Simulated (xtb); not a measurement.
# C3H7NSe (SMILES C/N=C\C[SeH]) at GFN2-xTB

What is the vertical ionisation energy of C3H7NSe at GFN2-xTB? 

The calculation is run with xtb 6.7.1.

10 further runs of the same task are left out: 10 set aside as unsound or not needed.

## 1. The system as given

C3H7NSe has 12 atoms, charge 0, and is taken as a singlet. As SMILES, `C/N=C\C[SeH]`. Geometry: a GFN2-xTB relaxation, a rough one for these elements and not checked as a minimum. This is one conformer, not always the lowest.

Bond lengths: C1–N2 1.434 Å, N2–C3 1.255 Å, C3–C4 1.495 Å, C4–Se5 1.991 Å, C1–H6 1.089 Å, C1–H7 1.095 Å, C1–H8 1.093 Å, C3–H9 1.086 Å, C4–H10 1.090 Å, C4–H11 1.091 Å, Se5–H12 1.447 Å. Some angles: C1–N2–C3 121.7°, N2–C3–C4 128.2°, C3–C4–Se5 110.3°, N2–C1–H6 107.7°, N2–C1–H7 112.6°, N2–C1–H8 110.4°, N2–C3–H9 116.0°, C4–C3–H9 115.7°, C3–C4–H10 112.0°, C3–C4–H11 112.4°.

## 2. Energy and forces at GFN2-xTB

coord

```
$coord angs
    -1.6512500    -0.4873400     0.4471600  C
    -0.5112600    -0.2252700     1.2759400  N
     0.6394900    -0.0925400     0.7929500  C
     1.0581300    -0.1860700    -0.6391000  C
     0.7848000     1.5607400    -1.5551600  Se
    -2.5429800    -0.3241400     1.0508300  H
    -1.6880400     0.1602800    -0.4355600  H
    -1.6458900    -1.5270300     0.1090800  H
     1.4303300     0.1336600     1.5013700  H
     2.1132100    -0.4395300    -0.7408400  H
     0.4474000    -0.8909900    -1.2055800  H
     1.5660700     2.3182300    -0.6011000  H
$end
```

Launch:

```
$ xtb coord --json --grad -c 0 > run.log 2> xtb.err
```

The log of the run:

```text
* xtb version 6.7.1
[...]
          :  # basis functions                  33          :
[...]
          :  # electrons                        30          :
[...]
          :  Hamiltonian                  GFN2-xTB          :
[...]
          :  net charge                          0          :
          :  unpaired electrons                  0          :
[...]
   *** convergence criteria satisfied after 11 iterations ***
[...]
         ::                     SUMMARY                     ::
         :::::::::::::::::::::::::::::::::::::::::::::::::::::
         :: total energy             -16.048900798561 Eh    ::
         :: gradient norm              0.000406017350 Eh/a0 ::
         :: HOMO-LUMO gap              2.924069414074 eV    ::
         ::.................................................::
         :: SCC energy               -16.236222655094 Eh    ::
         :: -> isotropic ES            0.009024796722 Eh    ::
         :: -> anisotropic ES          0.002827888780 Eh    ::
         :: -> anisotropic XC          0.015586311745 Eh    ::
         :: -> dispersion             -0.007523326933 Eh    ::
         :: repulsion energy           0.187321856533 Eh    ::
         :: add. restraining           0.000000000000 Eh    ::
         :: total charge              -0.000000000000 e     ::
         :::::::::::::::::::::::::::::::::::::::::::::::::::::
[...]
        15        2.0000           -0.3700172             -10.0687 (HOMO)
        16                         -0.2625596              -7.1446 (LUMO)
[...]
     #   Z          covCN         q      C6AA      α(0)
     1   6 C        3.712    -0.024    21.132     6.569
     2   7 N        1.820    -0.211    26.422     7.616
     3   6 C        2.882     0.070    26.431     8.428
     4   6 C        3.789    -0.027    21.072     6.538
     5  34 Se       1.924    -0.246   244.114    27.225
     6   1 H        0.925     0.053     2.286     2.364
     7   1 H        0.924     0.044     2.398     2.422
     8   1 H        0.924     0.044     2.395     2.420
     9   1 H        0.925     0.043     2.411     2.428
    10   1 H        0.925     0.055     2.257     2.349
    11   1 H        0.925     0.063     2.168     2.303
    12   1 H        0.924     0.136     1.487     1.907
[...]
     #   Z sym  total        # sym  WBO       # sym  WBO       # sym  WBO
 ---------------------------------------------------------------------------
     1   6 C    3.987 --     2 N    1.037     6 H    0.981     7 H    0.961
                             8 H    0.958
     2   7 N    3.097 --     3 C    1.905     1 C    1.037
     3   6 C    3.977 --     2 N    1.905     4 C    1.019     9 H    0.955
     4   6 C    3.981 --     3 C    1.019     5 Se   0.984    10 H    0.963
                            11 H    0.953
     5  34 Se   2.125 --     4 C    0.984    12 H    0.968
     6   1 H    0.997 --     1 C    0.981
     7   1 H    0.998 --     1 C    0.961
     8   1 H    0.998 --     1 C    0.958
     9   1 H    0.998 --     3 C    0.955
    10   1 H    0.997 --     4 C    0.963
    11   1 H    0.996 --     4 C    0.953
[...]
molecular dipole:
                 x           y           z       tot (Debye)
 q only:        0.206      -0.305       0.156
   full:        0.404      -0.508      -0.108       1.672
molecular quadrupole (traceless):
[...]
          | TOTAL ENERGY              -16.048900798561 Eh   |
          | GRADIENT NORM               0.000406017350 Eh/α |
          | HOMO-LUMO GAP               2.924069414074 eV   |
           -------------------------------------------------
[...]
```

Standard error:

```text
normal termination of xtb
```

It took 0.03 s on 1 thread of Intel Xeon Platinum 8488C (Sapphire Rapids), shared host.

## 3. The doublet cation at the same level

.CHRG

```
1
```

.UHF

```
1
```

mol.xyz

```xyz
12
start
C     -1.651250    -0.487340     0.447160
N     -0.511260    -0.225270     1.275940
C      0.639490    -0.092540     0.792950
C      1.058130    -0.186070    -0.639100
Se     0.784800     1.560740    -1.555160
H     -2.542980    -0.324140     1.050830
H     -1.688040     0.160280    -0.435560
H     -1.645890    -1.527030     0.109080
H      1.430330     0.133660     1.501370
H      2.113210    -0.439530    -0.740840
H      0.447400    -0.890990    -1.205580
H      1.566070     2.318230    -0.601100
```

Launch:

```
$ xtb mol.xyz --gfn 2 --json --grad > run.log
```

The log of the run, shortened:

```text
* xtb version 6.7.1
[...]
          :  # basis functions                  33          :
[...]
          :  # electrons                        29          :
[...]
          :  Hamiltonian                  GFN2-xTB          :
[...]
          :  net charge                          1          :
          :  unpaired electrons                  1          :
[...]
   *** convergence criteria satisfied after 15 iterations ***
[...]
         ::                     SUMMARY                     ::
         :::::::::::::::::::::::::::::::::::::::::::::::::::::
         :: total energy             -15.577427019934 Eh    ::
         :: gradient norm              0.051729518256 Eh/a0 ::
         :: HOMO-LUMO gap              3.086165660006 eV    ::
         ::.................................................::
         :: SCC energy               -15.764748876467 Eh    ::
         :: -> isotropic ES            0.095097136607 Eh    ::
         :: -> anisotropic ES         -0.007385749627 Eh    ::
         :: -> anisotropic XC          0.012052700348 Eh    ::
         :: -> dispersion             -0.006677824205 Eh    ::
         :: repulsion energy           0.187321856533 Eh    ::
         :: add. restraining           0.000000000000 Eh    ::
         :: total charge               1.000000000000 e     ::
         :::::::::::::::::::::::::::::::::::::::::::::::::::::
[...]
        15        1.0001           -0.5735938             -15.6083 (HOMO)
        16                         -0.4601793             -12.5221 (LUMO)
[...]
molecular dipole:
                 x           y           z       tot (Debye)
 q only:        0.663       0.855      -0.803
   full:        0.933       0.898      -0.987       4.140
molecular quadrupole (traceless):
[...]
          | TOTAL ENERGY              -15.577427019934 Eh   |
          | GRADIENT NORM               0.051729518256 Eh/α |
          | HOMO-LUMO GAP               3.086165660006 eV   |
           -------------------------------------------------
[...]
```

Standard error:

```text
normal termination of xtb
```

It took 0.029 s on 1 thread of Intel Xeon Platinum 8488C (Sapphire Rapids), shared host.

## 4. Outcome

Level: GFN2-xTB.

```
                                          quantity          value
                     singlet C3H7NSe: total energy   -16.04890 Eh
                    singlet C3H7NSe: dipole moment         1.67 D
                      singlet C3H7NSe: HOMO energy      -10.07 eV
                      singlet C3H7NSe: LUMO energy       -7.14 eV
                    singlet C3H7NSe: HOMO–LUMO gap        2.92 eV
                singlet C3H7NSe: dispersion energy  -19.75 kJ/mol
         singlet C3H7NSe: largest force on an atom     0.009 eV/Å
   singlet C3H7NSe: mean polarisability (D4 model)     72.6 bohr³
                      doublet cation: total energy   -15.57743 Eh
       doublet cation: HOMO energy (partly filled)      -15.61 eV
                       doublet cation: LUMO energy      -12.52 eV
                 doublet cation: dispersion energy  -17.53 kJ/mol
          doublet cation: largest force on an atom     2.084 eV/Å
    doublet cation: mean polarisability (D4 model)     68.9 bohr³
vertical ionisation energy (to the doublet cation)      12.829 eV
```

In words: Removing an electron at fixed nuclei costs 12.83 eV (1238 kJ/mol). xTB total energies overstate such differences by several eV unless an empirical shift is taken off; none is applied here.
